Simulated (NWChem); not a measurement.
cyclopentadiene (C5H6); SMILES C1C=CC=C1

```xyz
11

C      0.7352     0.0000    -0.9915
C      1.1815     0.0000     0.2817
C      0.0000     0.0000     1.2178
C     -1.1815     0.0000     0.2817
C     -0.7352     0.0000    -0.9915
H      1.3476     0.0000    -1.8875
H      2.2144     0.0000     0.6108
H      0.0000     0.8785     1.8815
H      0.0000    -0.8785     1.8815
H     -2.2144     0.0000     0.6108
H     -1.3476     0.0000    -1.8875
```
Atoms are numbered in this order, from 1.

Results from NWChem. Medium grid unless said otherwise, to which SCAN and Minnesota functionals are sensitive. Geometry: optimised at B3LYP/6-31G* (spherical d). Total energies of different functionals are on different scales.

```tsv
level	energy (Ha)	highest occupied level (eV)	orbital gap (eV)	dipole (D)
PBE/def2-TZVP	-193.9088	-5.33	3.86	0.50
B3LYP/def2-TZVP	-194.1770	?	?	0.45
PW6B95/def2-TZVP	-194.4266	-6.41	5.97	0.45
M06-2X/def2-TZVP	-194.0800	-7.49	7.84	0.47
TPSSh/def2-TZVP	-194.1888	-5.70	4.76	0.45
CAM-B3LYP/def2-TZVP	-194.0559	-7.61	8.22	0.45
```

Problem. Fill in the missing entries.

Solution. 
- B3LYP/def2-TZVP, highest occupied level (eV): -6.12
- B3LYP/def2-TZVP, orbital gap (eV): 5.38
